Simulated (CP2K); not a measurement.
# GFN2-xTB run of AlSiNH3F (SMILES [F][Al]1[NH][SiH2]1)

Aim: the energy difference between two shapes of AlSiNH3F at GFN2-xTB, from 2 runs. 

The results are computed with CP2K 2026.2.

2 further runs of the same task are left out: 1 that didn't finish, 1 set aside as unsound or not needed.

## Step 1: The system as given

AlSiNH3F: 7 atoms, total charge 0, spin state singlet. As SMILES, `[F][Al]1[NH][SiH2]1`. The shape comes from GFN2-xTB, which is rough for such elements, and wasn't checked as a minimum.

Bond lengths: F1–Al2 1.665 Å, Al2–N3 1.852 Å, Al2–Si4 2.370 Å, N3–Si4 1.766 Å, N3–H5 1.018 Å, Si4–H6 1.473 Å, Si4–H7 1.474 Å. Some angles: F1–Al2–N3 141.3°, F1–Al2–Si4 171.2°, N3–Al2–Si4 47.5°, Al2–N3–Si4 81.8°, Al2–Si4–N3 50.7°, Al2–N3–H5 157.9°, Si4–N3–H5 120.3°, Al2–Si4–H6 126.8°, Al2–Si4–H7 126.2°, N3–Si4–H6 117.9°.

## Step 2: Energy and forces at GFN2-xTB

qs.inp reads:

```
&global
 project qs
 run_type ENERGY_FORCE
 print_level MEDIUM
&end global

&force_eval
 method QS
 &dft
  charge 0
  multiplicity 1
  ! Quickstep
  &qs
   method XTB
   eps_default 1.0E-10
   &xtb
    gfn_type TBLITE
    &tblite
     method GFN2
    &end tblite
    check_atomic_charges F
   &end xtb
  &end qs
  ! isolated system
  &poisson
   periodic NONE
   poisson_solver ANALYTIC
  &end poisson
  &scf
   scf_guess ATOMIC
   eps_scf 1.0E-07
   max_scf 150
   added_mos 4
   &diagonalization
    algorithm STANDARD
   &end diagonalization
   &mixing
    method DIRECT_P_MIXING
    alpha 0.4
   &end mixing
   &smear ON
    method FERMI_DIRAC
    electronic_temperature [K] 300
   &end smear
  &end scf
  &print
   &moments
    periodic F
    reference COM
    max_moment 1
   &end moments
   &mo ON
    energies T
    occupation_numbers T
    ndigits 6
    &each
     qs_scf 0
    &end each
    add_last NUMERIC
   &end mo
   &hirshfeld OFF
   &end hirshfeld
  &end print
 &end dft
 &subsys
  ! box in angstrom
  &cell
   abc [angstrom] 12.7 14.9 13.3
   periodic NONE
  &end cell
  &coord
   F     -0.352340    -2.804230     1.416680
   Al    -0.278570    -1.319810     0.666300
   N      0.940910    -0.054080     0.081960
   Si    -0.537470     0.769410    -0.422210
   H      1.849370     0.370830    -0.090390
   H     -0.857540     2.060430     0.211720
   H     -0.764360     0.977440    -1.864060
  &end coord
  &topology
   &center_coordinates
   &end center_coordinates
  &end topology
 &end subsys
 &print
  &forces ON
  &end forces
 &end print
&end force_eval
```

Run with:

```
$ OMP_NUM_THREADS=1 cp2k.psmp -i qs.inp -o qs.out
```

What it wrote:

```text
CP2K| version string:                                       CP2K version 2026.2
[...]
 GLOBAL| Method name                                                        CP2K
[...]
 GLOBAL| Run type                                                   ENERGY_FORCE
[...]
                             - Atoms:                                          7
[...]
                             - Spherical basis functions:                     29
[...]
 Number of electrons:                                                         22
[...]
  *** SCF run converged in    24 steps ***
[...]
  Fermi energy:                                                -0.29774433435135
[...]
 TB_DIPOLE| Moment [Debye]         -1.66660831       1.69866777      -0.94885256
 TB_DIPOLE| Derivative [a.u.]       0.00000000       0.00000000       0.00000000
[...]
 ENERGY| Total FORCE_EVAL ( QS ) energy [hartree]            -12.052035841954581
 FORCES| Atomic forces [hartree/bohr]
 FORCES|   Atom     x               y               z               |f|
 FORCES|      1 -1.03274244E-04 -2.96650694E-04  1.84162487E-04   3.64119521E-04
 FORCES|      2  1.27141702E-04  3.49894368E-04 -1.77654692E-04   4.12495177E-04
 FORCES|      3 -1.06065272E-04 -3.11832135E-05 -1.16522925E-04   1.60623245E-04
 FORCES|      4  7.90347700E-05 -1.56914018E-04 -5.00211426E-05   1.82676267E-04
 FORCES|      5  1.08131437E-04  1.28669763E-05  1.19530695E-05   1.09548357E-04
 FORCES|      6 -1.33954312E-04  1.26959392E-04  7.06661411E-05   1.97626285E-04
 FORCES|      7  2.89859197E-05 -4.97281112E-06  7.74170616E-05   8.28149372E-05
 FORCES| Sum    -2.60547335E-18 -8.68716991E-18  6.67597488E-17
 FORCES| Total atomic force                                       6.73729877E-17
[...]
```

Wall time 0.24 s (1 thread of Arm Neoverse V2, shared host).

## Step 3: The distorted shape at the same level

qs.inp reads:

```
&GLOBAL
    PROJECT_NAME qs
    RUN_TYPE ENERGY_FORCE
    PRINT_LEVEL MEDIUM
&END GLOBAL

&FORCE_EVAL
    METHOD QS
    &DFT
        CHARGE 0
        MULTIPLICITY 1
        &QS
            METHOD XTB
            EPS_DEFAULT 1.0E-10
            &XTB
                GFN_TYPE TBLITE
                &TBLITE
                    METHOD GFN2
                &END TBLITE
                CHECK_ATOMIC_CHARGES F
            &END XTB
        &END QS
        &POISSON
            PERIODIC NONE
            POISSON_SOLVER ANALYTIC
        &END POISSON
        &SCF
            SCF_GUESS ATOMIC
            EPS_SCF 1.0E-07
            MAX_SCF 150
            ADDED_MOS 4
            &DIAGONALIZATION
                ALGORITHM STANDARD
            &END DIAGONALIZATION
            &MIXING
                METHOD DIRECT_P_MIXING
                ALPHA 0.4
            &END MIXING
            &SMEAR ON
                METHOD FERMI_DIRAC
                ELECTRONIC_TEMPERATURE [K] 300
            &END SMEAR
        &END SCF
        &PRINT
            &MOMENTS
                PERIODIC F
                REFERENCE COM
                MAX_MOMENT 1
            &END MOMENTS
            &MO ON
                ENERGIES T
                OCCUPATION_NUMBERS T
                NDIGITS 6
                &EACH
                    QS_SCF 0
                &END EACH
                ADD_LAST NUMERIC
            &END MO
            &HIRSHFELD OFF
            &END HIRSHFELD
        &END PRINT
    &END DFT
    # structure
    &SUBSYS
        &CELL
            ABC [angstrom] 12.6 15.1 13.3
            PERIODIC NONE
        &END CELL
        &COORD
            F     -0.414197    -2.860432     1.350756
            Al    -0.372808    -1.347218     0.795828
            N      0.949623    -0.078930     0.029612
            Si    -0.430749     0.702505    -0.447492
            H      1.876455     0.297839     0.000573
            H     -0.742552     2.230666     0.172124
            H     -0.642943     0.864231    -1.909972
        &END COORD
        &TOPOLOGY
            &CENTER_COORDINATES
            &END CENTER_COORDINATES
        &END TOPOLOGY
    &END SUBSYS
    &PRINT
        &FORCES ON
        &END FORCES
    &END PRINT
&END FORCE_EVAL
```

Run with:

```
$ OMP_NUM_THREADS=1 cp2k.psmp -i qs.inp -o qs.out
```

What it wrote:

```text
CP2K| version string:                                       CP2K version 2026.2
[...]
 GLOBAL| Method name                                                        CP2K
[...]
 GLOBAL| Run type                                                   ENERGY_FORCE
[...]
                             - Atoms:                                          7
[...]
                             - Spherical basis functions:                     29
[...]
 Number of electrons:                                                         22
[...]
  *** SCF run converged in    22 steps ***
[...]
  Fermi energy:                                                -0.30138238417353
[...]
 TB_DIPOLE| Moment [Debye]         -1.51380940       0.83787900      -0.44285869
 TB_DIPOLE| Derivative [a.u.]       0.00000000       0.00000000       0.00000000
[...]
 ENERGY| Total FORCE_EVAL ( QS ) energy [hartree]            -12.034916629326242
 FORCES| Atomic forces [hartree/bohr]
 FORCES|   Atom     x               y               z               |f|
 FORCES|      1  1.12463526E-04 -2.51552190E-02  9.95096289E-03   2.70521599E-02
 FORCES|      2  6.32277024E-03  3.70637935E-02 -1.91273522E-02   4.21848055E-02
 FORCES|      3  2.15260831E-02 -4.21089759E-02  3.21426248E-02   5.71811721E-02
 FORCES|      4 -3.79130862E-02  4.93475096E-02 -8.21035954E-03   6.27693302E-02
 FORCES|      5  9.85632352E-03  7.60284678E-03 -7.67828594E-03   1.46255416E-02
 FORCES|      6  2.72729629E-03 -2.75992548E-02 -1.08137162E-02   2.97673222E-02
 FORCES|      7 -2.63185042E-03  8.49299941E-04  3.73612612E-03   4.64828844E-03
 FORCES| Sum    -1.22731686E-16  9.97465999E-18  6.67868538E-17
 FORCES| Total atomic force                                       1.40082277E-16
[...]
```

It took 0.22 s on 1 thread of Arm Neoverse V2, shared host.

## Step 4: Results

Level: GFN2-xTB.

```
                                                  quantity         value
                                 first shape: total energy  -12.05204 Eh
    first shape: dipole moment (from atomic charges alone)        2.56 D
                                  first shape: HOMO energy      -9.14 eV
                                  first shape: LUMO energy      -7.21 eV
                                first shape: HOMO–LUMO gap       1.94 eV
                     first shape: largest force on an atom    0.021 eV/Å
                             distorted shape: total energy  -12.03492 Eh
distorted shape: dipole moment (from atomic charges alone)        1.79 D
                              distorted shape: HOMO energy      -9.04 eV
                              distorted shape: LUMO energy      -7.36 eV
                            distorted shape: HOMO–LUMO gap       1.68 eV
                 distorted shape: largest force on an atom    3.228 eV/Å
                    energy change with the atoms displaced      0.466 eV
```

In words: With the atoms displaced the energy rises by 0.47 eV (44.9 kJ/mol). The dipole (first shape) comes from point charges on the atoms alone, without atomic dipoles, so it is partial. The dipole (distorted shape) comes from point charges on the atoms alone, without atomic dipoles, so it is partial.
